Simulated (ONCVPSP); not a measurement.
# An ONCV potential for C, from input to tests

Task: generate the file, and judge it by its errors in other configurations, its logarithmic derivatives, its ghosts and its cutoff.

Method: ONCVPSP 4.0.1.1 (patched build), PBE, scalar-relativistic.

**1. The design**

The settings as typed:

| Item | Value |
| --- | --- |
| element | carbon (C, Z = 6) |
| type | optimised norm-conserving Vanderbilt (ONCV) |
| frozen core | [He] |
| valence charge | 4 |
| reference configuration | 2s2 2p2 |
| partial waves | 2s: rc 0.80 bohr, ncon 3, nbas 8, qcut 7.5 1/bohr, 1 projector; 2p: rc 2.75 bohr, ncon 4, nbas 7, qcut 4.1 1/bohr, 3 projectors, debl 3.5 Ha; d scattering state at 0.38 Ha: rc 2.35 bohr, ncon 5, nbas 10, qcut 4.6 1/bohr, 2 projectors, debl 3.2 Ha |
| local potential | polynomial inside 0.80 bohr (lpopt 5, dvloc0 0 Ha) |
| core correction | Teter function, fcfact 3.25, rcfact 1.15 |

The nodes and maxima of the atom's own shells, from an earlier all-electron run, set the scale for the radii.

All-electron outer shells of the reference configuration (PBE, scalar-relativistic, ld1.x):

| shell | level (eV) | outermost node (bohr) | outermost maximum (bohr) |
| --- | --- | --- | --- |
| 1s | -273.38 | – | 0.17 |
| 2s | -13.75 | 0.38 | 1.22 |
| 2p | -5.29 | – | 1.20 |

**2. The generation run**

The input, C.dat:

```
# ATOM AND REFERENCE CONFIGURATION
# atsym  z   nc   nv     iexc    psfile
  C 6.00    1    2        4      upf
#
#   n    l    f
    1    0    2.00
    2    0    2.00
    2    1    2.00
#
# PSEUDOPOTENTIAL AND OPTIMIZATION
# lmax
    2
#
#   l,   rc,      ep,       ncon, nbas, qcut
    0    0.80    0.00    3    8    7.50
    1    2.75    0.00    4    7    4.10
    2    2.35    0.38    5   10    4.60
#
# LOCAL POTENTIAL
# lloc, lpopt,  rc(5),   dvloc0
    4    5    0.80    0.00
#
# VANDERBILT-KLEINMAN-BYLANDER PROJECTORs
# l, nproj, debl
    0    1    3.60
    1    3    3.50
    2    2    3.20
#
# MODEL CORE CHARGE
# icmod, fcfact, rcfact
    3    3.25    1.15
#
# LOG DERIVATIVE ANALYSIS
# epsh1, epsh2, depsh
   -2.00    5.00    0.02
#
# OUTPUT GRID
# rlmax, drl
    6.00    0.01
#
# TEST CONFIGURATIONS
# ncnf
    4
# nvcnf
#   n    l    f
    2
    2    0    2.00
    2    1    1.00
#
    2
    2    0    2.00
    2    1    0.00
#
    2
    2    0    1.00
    2    1    0.00
#
    2
    2    0    1.00
    2    1    3.00
#
```

The run is started by

```bash
$ oncvpsp.x < C.dat > C.out
```

Output in C.out (without the consistency checks and plot data):

```text
ONCVPSP  (Optimized Norm-Conservinng Vanderbilt PSeudopotential)
scalar-relativistic version 4.0.1.1, modified

#   n    l    f        energy (Ha)
    1    0    2.00    -1.0046540E+01
    2    0    2.00    -5.0533470E-01
    2    1    2.00    -1.9423794E-01

Reference configufation results
  iterations    25
  all-electron total energy (Ha)   -3.77648101D+01

Begin loop to  construct optimized pseudo wave functions
and semi-local pseudopoentials for all angular momenta

Calculating optimized projector #   1

 for l=   0

    Fraction of norm inside rc  0.098800
    Optimizing pswf for qcut=   7.50 a_B^-1,  ecut=  28.16 Ha
    Residual kinetic energy error=  4.03D-04 Ha

    Energy error per electron        Cutoff
         Ha          eV             Ha
         0.01000     0.27211       12.35
         0.00100     0.02721       19.78
         0.00010     0.00272      184.13
         0.00001     0.00027      449.33

   Wellstate for l =  1  n =  6
     eigenvalue =   3.3058
     asymptotic potential =   3.8058
     half-point radius =  4.9758

   Wellstate for l =  1  n =  8
     eigenvalue =   6.8058
     asymptotic potential =   7.3058
     half-point radius =  4.7956

Calculating optimized projector #   1

 for l=   1

    Fraction of norm inside rc  0.847961
    Optimizing pswf for qcut=   4.10 a_B^-1,  ecut=   8.42 Ha
    Residual kinetic energy error=  1.33D-04 Ha

    Energy error per electron        Cutoff
         Ha          eV             Ha
         0.01000     0.27211        5.50
         0.00100     0.02721        7.08
         0.00010     0.00272        9.77
         0.00001     0.00027       19.23

Calculating optimized projector #   2

 for l=   1

    Fraction of norm inside rc  0.182432
    Optimizing pswf for qcut=   4.10 a_B^-1,  ecut=   8.42 Ha
    Residual kinetic energy error=  2.27D-02 Ha

    Energy error per electron        Cutoff
         Ha          eV             Ha
         0.01000     0.27211       10.04
         0.00100     0.02721       24.87
         0.00010     0.00272       29.77
         0.00001     0.00027       40.40

Calculating optimized projector #   3

 for l=   1

    Fraction of norm inside rc  0.132422
    Optimizing pswf for qcut=   4.10 a_B^-1,  ecut=   8.42 Ha
    Residual kinetic energy error=  1.01D+00 Ha

    Energy error per electron        Cutoff
         Ha          eV             Ha
         0.01000     0.27211       20.91
         0.00100     0.02721       33.99
         0.00010     0.00272       39.09
         0.00001     0.00027       52.74

   Wellstate for l =  2  n =  3
     eigenvalue =   0.3800
     asymptotic potential =   0.8800
     half-point radius =  5.0228

   Wellstate for l =  2  n =  6
     eigenvalue =   3.5800
     asymptotic potential =   4.0800
     half-point radius =  4.4967

Calculating optimized projector #   1

 for l=   2

    Fraction of norm inside rc  0.154282
    Optimizing pswf for qcut=   4.60 a_B^-1,  ecut=  10.57 Ha
    Residual kinetic energy error=  9.44D-06 Ha

    Energy error per electron        Cutoff
         Ha          eV             Ha
         0.01000     0.27211        2.21
         0.00100     0.02721        5.19
         0.00010     0.00272        7.96
         0.00001     0.00027       10.93

Calculating optimized projector #   2

 for l=   2

    Fraction of norm inside rc  0.176010
    Optimizing pswf for qcut=   4.60 a_B^-1,  ecut=  10.57 Ha
    Residual kinetic energy error=  5.86D-03 Ha

    Energy error per electron        Cutoff
         Ha          eV             Ha
         0.01000     0.27211        9.50
         0.00100     0.02721       18.95
         0.00010     0.00272       73.24
         0.00001     0.00027       84.63

Construct Vanderbilt / Kleinmman-Bylander projectors

B matrix Hermiticity error, ll=   1
   1   2   -2.7170E-05
   1   3   -9.3942E-05
   2   3   -6.4274E-05

  Orthonormal projector coefficients  6.5488E+00 -2.4801E+00 -9.3435E-01

B matrix Hermiticity error, ll=   2
   1   2    3.9253E-06

  Orthonormal projector coefficients -6.5615E+01 -1.1671E+00

Model core correction analysis
  based on d2Exc/dn_idn_j

d2excae - all-electron derivatives

   -5.038905D-02   -4.242127D-02
   -4.242534D-02   -3.933224D-02

d2excps - pseudofunction derivatives with no core correction

   -5.066318D-02   -4.318974D-02
   -4.319236D-02   -4.023170D-02

rms 2nd derivative error    7.181678E-04

rmatch, rhocmatch    0.5995    1.8222

Teter function model core charge with specified parameters

d2excps - pseudofunction derivatives with core correction

   -5.041748D-02   -4.335259D-02
   -4.335544D-02   -4.036602D-02

rms 2nd derivative error    8.369530E-04

Pseudoatom total energy   -5.252162

Diagnostic tests using Vanderbilt-Kleinman-Bylander pseudopotentials
  1 or more projectors used as specified by nproj input data

   l    rcore       rmatch      e in        delta e   norm test  slope test

   0   0.8037126   0.8281151  -0.5053347  -0.0000997   0.9998639   1.0001873

   1   2.7560356   2.8397148  -0.1942379  -0.0000003   1.0000112   1.0000131
   1   2.7560356   2.8397148   3.3057621   0.0000390   1.0000523   1.0000523
   1   2.7560356   2.8397148   6.8057621   0.0001151   0.9999269   0.9999269

   2   2.3590509   2.4306768   0.3800000   0.0000027   0.9999997   0.9999997
   2   2.3590509   2.4306768   3.5800000   0.0000479   0.9999915   0.9999915

 Testing for bound ghosts
   n   l    E NL Schr. Eq   E Basis Diag.   E Cutoff

   1   0       -0.505434       -0.259097    401.34

   2   1       -0.194238       -0.194076     39.86

       2                      -49.584485     99.11  WARNING - GHOST(-)

 Testing for highly-localized positive-energy ghosts
       l    <radius>/rc     E Basis Diag.   E Cutoff

       1        0.567481       19.854004     39.86  WARNING - GHOST(+)

Test configuration 0

   n   l     f        eae           eps        diff
   1   0  2.0000  -10.04653975
   2   0  2.0000   -0.50533470   -0.50543443   -9.97D-05
   2   1  2.0000   -0.19423794   -0.19423826   -3.29D-07

    Total energies and differences
      AE_ref= -3.77648101D+01  AE_tst= -3.77648101D+01  dif=  0.00D+00
      PS_ref= -5.25216190D+00  PS_tst= -5.25216190D+00  dif=  1.33D-14
      PSP excitation error= -1.33D-14

Test configuration 1

   n   l     f        eae           eps        diff
   1   0  2.0000  -10.59828850
   2   0  2.0000   -0.94660504   -0.94067668    5.93D-03
   2   1  1.0000   -0.62491307   -0.60896709    1.59D-02

    Total energies and differences
      AE_ref= -3.77648101D+01  AE_tst= -3.73656641D+01  dif=  3.99D-01
      PS_ref= -5.25216190D+00  PS_tst= -4.85856396D+00  dif=  3.94D-01
      PSP excitation error=  5.55D-03

Test configuration 2

   n   l     f        eae           eps        diff
   1   0  2.0000  -11.33875003
   2   0  2.0000   -1.48389780   -1.44830362    3.56D-02

    Total energies and differences
      AE_ref= -3.77648101D+01  AE_tst= -3.64779494D+01  dif=  1.29D+00
      PS_ref= -5.25216190D+00  PS_tst= -4.01020500D+00  dif=  1.24D+00
      PSP excitation error=  4.49D-02

Test configuration 3

   n   l     f        eae           eps        diff
   1   0  2.0000  -12.19649715
   2   0  1.0000   -2.06185373   -2.01302813    4.88D-02

    Total energies and differences
      AE_ref= -3.77648101D+01  AE_tst= -3.47068548D+01  dif=  3.06D+00
      PS_ref= -5.25216190D+00  PS_tst= -2.28074040D+00  dif=  2.97D+00
      PSP excitation error=  8.65D-02

Test configuration 4

   n   l     f        eae           eps        diff
   1   0  2.0000  -10.08204617
   2   0  1.0000   -0.52188039   -0.52920023   -7.32D-03
   2   1  3.0000   -0.20992004   -0.21432287   -4.40D-03

    Total energies and differences
      AE_ref= -3.77648101D+01  AE_tst= -3.74532557D+01  dif=  3.12D-01
      PS_ref= -5.25216190D+00  PS_tst= -4.93908336D+00  dif=  3.13D-01
      PSP excitation error= -1.52D-03
```

Run time: 5.1 s. Hardware: 1 thread of Intel Xeon Platinum 8259CL at 2.50GHz, shared host.

Partial waves on a coarse radial grid (AE all-electron, PS pseudo):

| r (bohr) | 2p AE | 2p PS |
| --- | --- | --- |
| 0.138 | 0.0812 | 0.0219 |
| 0.275 | 0.2271 | 0.0840 |
| 0.413 | 0.3714 | 0.1794 |
| 0.550 | 0.4899 | 0.2950 |
| 0.688 | 0.5808 | 0.4192 |
| 0.825 | 0.6449 | 0.5370 |
| 0.963 | 0.6852 | 0.6389 |
| 1.100 | 0.7049 | 0.7154 |
| 1.238 | 0.7085 | 0.7631 |
| 1.375 | 0.6998 | 0.7807 |
| 1.513 | 0.6820 | 0.7715 |
| 1.650 | 0.6581 | 0.7411 |
| 1.788 | 0.6298 | 0.6965 |
| 1.925 | 0.5992 | 0.6457 |
| 2.062 | 0.5671 | 0.5948 |
| 2.200 | 0.5343 | 0.5477 |
| 2.338 | 0.5018 | 0.5066 |
| 2.475 | 0.4701 | 0.4712 |
| 2.613 | 0.4393 | 0.4393 |
| 2.750 | 0.4099 | 0.4099 |
| 2.888 | 0.3817 | 0.3817 |
| 3.025 | 0.3552 | 0.3552 |
| 3.162 | 0.3302 | 0.3302 |
| 3.300 | 0.3065 | 0.3064 |
| 3.438 | 0.2842 | 0.2842 |
| 3.575 | 0.2636 | 0.2636 |

Densities times 4π (e/bohr³); a dash where the program caps the true core:

| r (bohr) | pseudo valence | true core | model core |
| --- | --- | --- | --- |
| 0.138 | 0.5566 | – | 5.214 |
| 0.413 | 1.251 | – | 1.823 |
| 0.688 | 2.013 | 0.7152 | 0.1677 |
| 0.963 | 2.151 | 0.04128 | 0.0006747 |
| 1.238 | 1.638 | 0.002532 | 6.115e-05 |
| 1.513 | 1.041 | 0.0001619 | 5.687e-06 |
| 1.788 | 0.5917 | 1.067e-05 | 3e-07 |
| 2.062 | 0.321 | 7.498e-07 | 0 |
| 2.338 | 0.1751 | 4.991e-08 | 0 |
| 2.613 | 0.09898 | 0 | 0 |
| 2.888 | 0.05707 | 0 | 0 |
| 3.162 | 0.03339 | 0 | 0 |
| 3.438 | 0.01972 | 0 | 0 |

**3. The configuration tests of the same run**

Excitation and ionisation energies from 2s2 2p2, with the error of the potential.

| valence configuration | charge | ΔE all-electron (eV) | error AE − PS (meV) |
| --- | --- | --- | --- |
| 2s2 2p1 | +1 | 10.861 | +151 |
| 2s2 2p0 | +2 | 35.017 | +1222 |
| 2s1 2p0 | +3 | 83.210 | +2354 |
| 2s1 2p3 | 0 | 8.478 | -41 |

**4. Scattering by logarithmic derivatives**

Taken from the files of the generation run. The phase is arctan(r·R′/R) of the radial function R, unwrapped, with energies in Ha. A pole is an energy at which the radial function vanishes at the test radius. The pseudo phase is shifted by a multiple of π to meet the all-electron one at the reference energy. Levels narrower than the energy grid can be missing from the poles. The last column is the largest difference on the grid between −0.5 and +0.5 Ha.

```tsv
channel	radius (bohr)	reference (Ha)	poles AE	poles PS	window around the reference with phases within 0.05 rad (Ha)	largest difference near zero (rad)
s	0.81	-0.51	none	none	below 1.7	0.010
p	2.79	-0.19	-0.04, 1.94	-0.04, 2.04	below 0.2	0.093
d	2.39	0.38	1.85	1.86	the whole range	0.001
```

Phases (rad) along the scan:

| E (Ha) | p AE | p PS | s AE | s PS |
| --- | --- | --- | --- | --- |
| -1.98 | 1.345 | 1.345 | 0.528 | 0.512 |
| -1.62 | 1.313 | 1.313 | 0.432 | 0.421 |
| -1.26 | 1.262 | 1.263 | 0.323 | 0.317 |
| -0.90 | 1.165 | 1.169 | 0.203 | 0.201 |
| -0.54 | 0.853 | 0.865 | 0.073 | 0.073 |
| -0.18 | -1.238 | -1.238 | -0.064 | -0.065 |
| 0.18 | -1.861 | -1.828 | -0.203 | -0.209 |
| 0.54 | -2.694 | -2.407 | -0.338 | -0.352 |
| 0.90 | -4.167 | -3.925 | -0.467 | -0.491 |
| 1.26 | -4.510 | -4.438 | -0.585 | -0.621 |
| 1.62 | -4.639 | -4.603 | -0.692 | -0.739 |
| 1.98 | -4.722 | -4.698 | -0.786 | -0.845 |
| 2.34 | -4.800 | -4.783 | -0.869 | -0.938 |
| 2.70 | -4.916 | -4.902 | -0.942 | -1.021 |
| 3.06 | -5.258 | -5.248 | -1.005 | -1.094 |
| 3.42 | -7.016 | -7.012 | -1.061 | -1.159 |
| 3.78 | -7.581 | -7.573 | -1.110 | -1.217 |
| 4.14 | -7.713 | -7.705 | -1.153 | -1.270 |
| 4.50 | -7.776 | -7.769 | -1.192 | -1.318 |
| 4.86 | -7.817 | -7.811 | -1.227 | -1.363 |

**5. Plane-wave cutoff and ghosts**

From the same output: the cutoffs (Ha) at which the residual kinetic energy of the hardest occupied pseudo-wave falls to 1 and 0.1 mHa per electron are 20 Ha and 184 Ha.

The program's own ghost test: GHOST(-) flagged for d at -1349.3 eV; GHOST(+) flagged for p at 540.3 eV.

Cutoff (Ha) at which the first wave of each channel reaches a given error (Ha per electron):

| error | s | p | d |
| --- | --- | --- | --- |
| 1.0e-02 | 12.4 | 5.5 | 2.2 |
| 3.2e-03 | 15.9 | 6.4 | 3.7 |
| 1.0e-03 | 19.8 | 7.1 | 5.2 |
| 3.2e-04 | 44.4 | 7.8 | 6.6 |
| 1.0e-04 | 184.1 | 9.8 | 8.0 |
| 3.2e-05 | 307.4 | 16.4 | 9.2 |
| 1.0e-05 | 449.3 | 19.2 | 10.9 |

**6. Outcome**

| quantity | value |
| --- | --- |
| cutoffs for 1 and 0.1 mHa per electron, occupied waves | 20 Ha and 184 Ha |
| bound ghosts | d at -1349.26 eV |
| GHOST(+) flags | p at 540 eV |
| largest test error (AE − PS) | +2354 meV, for 2s1 2p0 |
| largest phase difference near zero energy, channels read | 0.093 rad |
| rms error of d²Exc/dn², without and with the model core | 0.72 and 0.84 mHa |

It has a bound ghost (d), a state that the atom doesn't have, and that rules the file out. By total energies transferability is poor: the largest error is 2354 meV on 83.2 eV, for 2s1 2p0. That test lies far up in energy; among those under 40 eV, nearer to bonding, the largest error is 1222 meV. By its cutoff, 20 Ha for the looser tolerance, it is of middling hardness. The tighter tolerance needs 184 Ha, and converged work needs a cutoff nearer that. At the looser tolerance the 2s wave is the slowest; 2p needs 7 Ha. Of the channels read, p scatters worst near zero energy, by up to 0.09 rad (at the energies tabulated). The program also flags highly localised states, GHOST(+) (p). These are tests on the free atom; a crystal test is still owed.
